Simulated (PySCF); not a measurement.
**C5H10O2 (SMILES CC(C)(C)C(=O)O): levels of theory compared**

Wanted: a comparison of 6 runs (B3LYP/6-31G*, BHLYP/6-31G*, M06-L/6-31G*, TPSS/6-31G*, r2SCAN/6-31G*, wB97X/6-31G*) of C5H10O2. Input form: a Python script.

Program for the calculation: PySCF 2.14.0.

### 1 The molecule

C5H10O2: 17 atoms, total charge 0, spin state singlet. SMILES: `CC(C)(C)C(=O)O`. Geometry: relaxed at PBE0-D4/def2-TZVP. This is one conformer, not always the lowest.

Bond lengths: C1–C2 1.531 Å, C2–C3 1.522 Å, C2–C4 1.531 Å, C2–C5 1.518 Å, C5–O6 1.201 Å, C5–O7 1.347 Å, C1–H8 1.093 Å, C1–H9 1.093 Å, C1–H10 1.091 Å, C3–H11 1.091 Å, C3–H12 1.093 Å, C3–H13 1.091 Å, C4–H14 1.093 Å, C4–H15 1.091 Å, C4–H16 1.093 Å, O7–H17 0.967 Å. Some angles: C1–C2–C3 110.3°, C1–C2–C4 109.8°, C1–C2–C5 108.7°, C3–C2–C4 110.3°, C3–C2–C5 109.0°, C4–C2–C5 108.8°, C2–C5–O6 125.9°, C2–C5–O7 112.4°, O6–C5–O7 121.7°, C2–C1–H8 109.3°.

### 2 A single-point energy at B3LYP/6-31G(d) (spherical functions) (run 1)

File input.py:

```python
from pyscf import gto, dft

mol = gto.Mole()
mol.atom = '''
C      0.953960    -0.215420     1.171820
C      0.048910    -0.106690    -0.058140
C      0.700200    -0.786210    -1.253580
C     -1.310030    -0.745560     0.239770
C     -0.162110     1.361470    -0.379850
O      0.135080     1.907600    -1.407630
O     -0.739280     2.030750     0.636640
H      1.125160    -1.269570     1.403300
H      1.925340     0.250840     0.989670
H      0.501090     0.259740     2.042720
H      0.073700    -0.706770    -2.143210
H      0.856840    -1.844570    -1.032190
H      1.665020    -0.334150    -1.488050
H     -1.170950    -1.807300     0.457730
H     -1.790460    -0.277080     1.099430
H     -1.981440    -0.663720    -0.618530
H     -0.831030     2.946640     0.340090
'''
mol.max_memory = 1860
mol.spin = 0
mol.verbose = 3
mol.charge = 0
mol.basis = '6-31g*'
mol.build()

mf = dft.RKS(mol)
mf.xc = 'b3lyp'
mf.conv_tol = 1e-10
mf.grids.level = 5
mf.kernel()
if not mf.converged:
    mf = mf.newton().run(mf.mo_coeff, mf.mo_occ)

e_tot = mf.e_tot
print('E(%s) = %.9f' % ('B3LYP', e_tot))
```

On the command line:

```
$ OMP_NUM_THREADS=1 python input.py
```

The program printed:

```text
converged SCF energy = -347.016557686404
E(B3LYP) = -347.016557686
```

It took 72 s on 1 thread of Intel Xeon at 2.70GHz, shared host; peak memory 0.68 GiB.

### 3 A single-point energy at BHLYP/6-31G(d) (spherical functions) (run 2)

File calc.py:

```python
# CC(C)(C)C(=O)O
from pyscf import gto, dft

mol = gto.Mole()
mol.atom = '''
C        0.953960      -0.215420       1.171820
C        0.048910      -0.106690      -0.058140
C        0.700200      -0.786210      -1.253580
C       -1.310030      -0.745560       0.239770
C       -0.162110       1.361470      -0.379850
O        0.135080       1.907600      -1.407630
O       -0.739280       2.030750       0.636640
H        1.125160      -1.269570       1.403300
H        1.925340       0.250840       0.989670
H        0.501090       0.259740       2.042720
H        0.073700      -0.706770      -2.143210
H        0.856840      -1.844570      -1.032190
H        1.665020      -0.334150      -1.488050
H       -1.170950      -1.807300       0.457730
H       -1.790460      -0.277080       1.099430
H       -1.981440      -0.663720      -0.618530
H       -0.831030       2.946640       0.340090
'''
mol.verbose = 4
mol.max_memory = 1860
mol.charge = 0
mol.basis = '6-31g*'
mol.build()

calc0 = dft.RKS(mol, xc='bhandhlyp')
calc0.conv_tol = 1e-10
calc0.grids.level = 5
calc0.kernel()
if not calc0.converged:
    calc0 = calc0.newton().run(calc0.mo_coeff, calc0.mo_occ)

e_tot = calc0.e_tot
print('E = %.10f Eh' % e_tot)
```

On the command line:

```
$ OMP_NUM_THREADS=1 python calc.py
```

The program printed:

```text
PySCF version 2.14.0

[... 87 lines left out ...]
converged SCF energy = -346.816009904968
E = -346.8160099050 Eh
```

Run time: 52 s. Hardware: 1 thread of Intel Xeon at 2.70GHz, shared host; peak memory 0.68 GiB.

Runs 3 to 5 aren't shown in full; the table further down has their settings and results.

### 4 A single-point energy at wB97X/6-31G(d) (spherical functions) (run 6)

File calc.py:

```python
# CC(C)(C)C(=O)O
from pyscf import gto, dft

mol = gto.M(
    atom='''
C      0.953960    -0.215420     1.171820
C      0.048910    -0.106690    -0.058140
C      0.700200    -0.786210    -1.253580
C     -1.310030    -0.745560     0.239770
C     -0.162110     1.361470    -0.379850
O      0.135080     1.907600    -1.407630
O     -0.739280     2.030750     0.636640
H      1.125160    -1.269570     1.403300
H      1.925340     0.250840     0.989670
H      0.501090     0.259740     2.042720
H      0.073700    -0.706770    -2.143210
H      0.856840    -1.844570    -1.032190
H      1.665020    -0.334150    -1.488050
H     -1.170950    -1.807300     0.457730
H     -1.790460    -0.277080     1.099430
H     -1.981440    -0.663720    -0.618530
H     -0.831030     2.946640     0.340090
''',
    basis='6-31g*',
    charge=0,
    max_memory=1860,
    verbose=3,
)

myscf = dft.RKS(mol)
myscf.xc = 'wb97x'
myscf.conv_tol = 1e-10
myscf.grids.level = 5
myscf.kernel()
if not myscf.converged:
    myscf = myscf.newton().run(myscf.mo_coeff, myscf.mo_occ)

etot = myscf.e_tot
print('E(%s) = %.9f' % ('WB97X', etot))
```

On the command line:

```
$ OMP_NUM_THREADS=1 python calc.py
```

The program printed:

```text
converged SCF energy = -346.936627547955
E(WB97X) = -346.936627548
```

It took 89 s on 1 thread of Intel Xeon at 2.70GHz, shared host; peak memory 0.68 GiB.

### 5 The series

| run | level | energy (Eh) | dipole moment (D) | HOMO energy (eV) | LUMO energy (eV) | wall time |
| --- | --- | --- | --- | --- | --- | --- |
| 1 | B3LYP/6-31G* (spherical functions) | -347.016558 | 1.55 | -7.27 | 0.46 | 72 s |
| 2 | BHLYP/6-31G* (spherical functions) | -346.816010 | 1.64 | -9.21 | 1.98 | 52 s |
| 3 | M06-L/6-31G* (spherical functions) | -346.974081 | 1.52 | -6.29 | -0.20 | 1.7 min |
| 4 | TPSS/6-31G* (spherical functions) | -347.063809 | 1.51 | -5.97 | -0.28 | 1.7 min |
| 5 | r2SCAN/6-31G* (spherical functions) | -346.818070 | 1.56 | -6.27 | -0.24 | 1.8 min |
| 6 | wB97X/6-31G* (spherical functions) | -346.936628 | 1.56 | -10.06 | 3.08 | 89 s |

### 6 What came out

| quantity | value |
| --- | --- |
| run 6: total energy | -346.93663 Eh |
| run 6: dipole moment | 1.56 D |
| run 6: HOMO energy | -10.06 eV |
| run 6: LUMO energy | 3.08 eV |
| run 6: HOMO–LUMO gap | 13.14 eV |

**Reading.** The dipole moment (its size) runs from 1.51 D (TPSS/6-31G*) to 1.64 D (BHLYP/6-31G*). The HOMO–LUMO gap runs from 5.69 eV (TPSS/6-31G*) to 13.14 eV (wB97X/6-31G*). Totals of different functionals can't be ranked against each other. All runs together took 8.8 min, the longest 1.8 min.
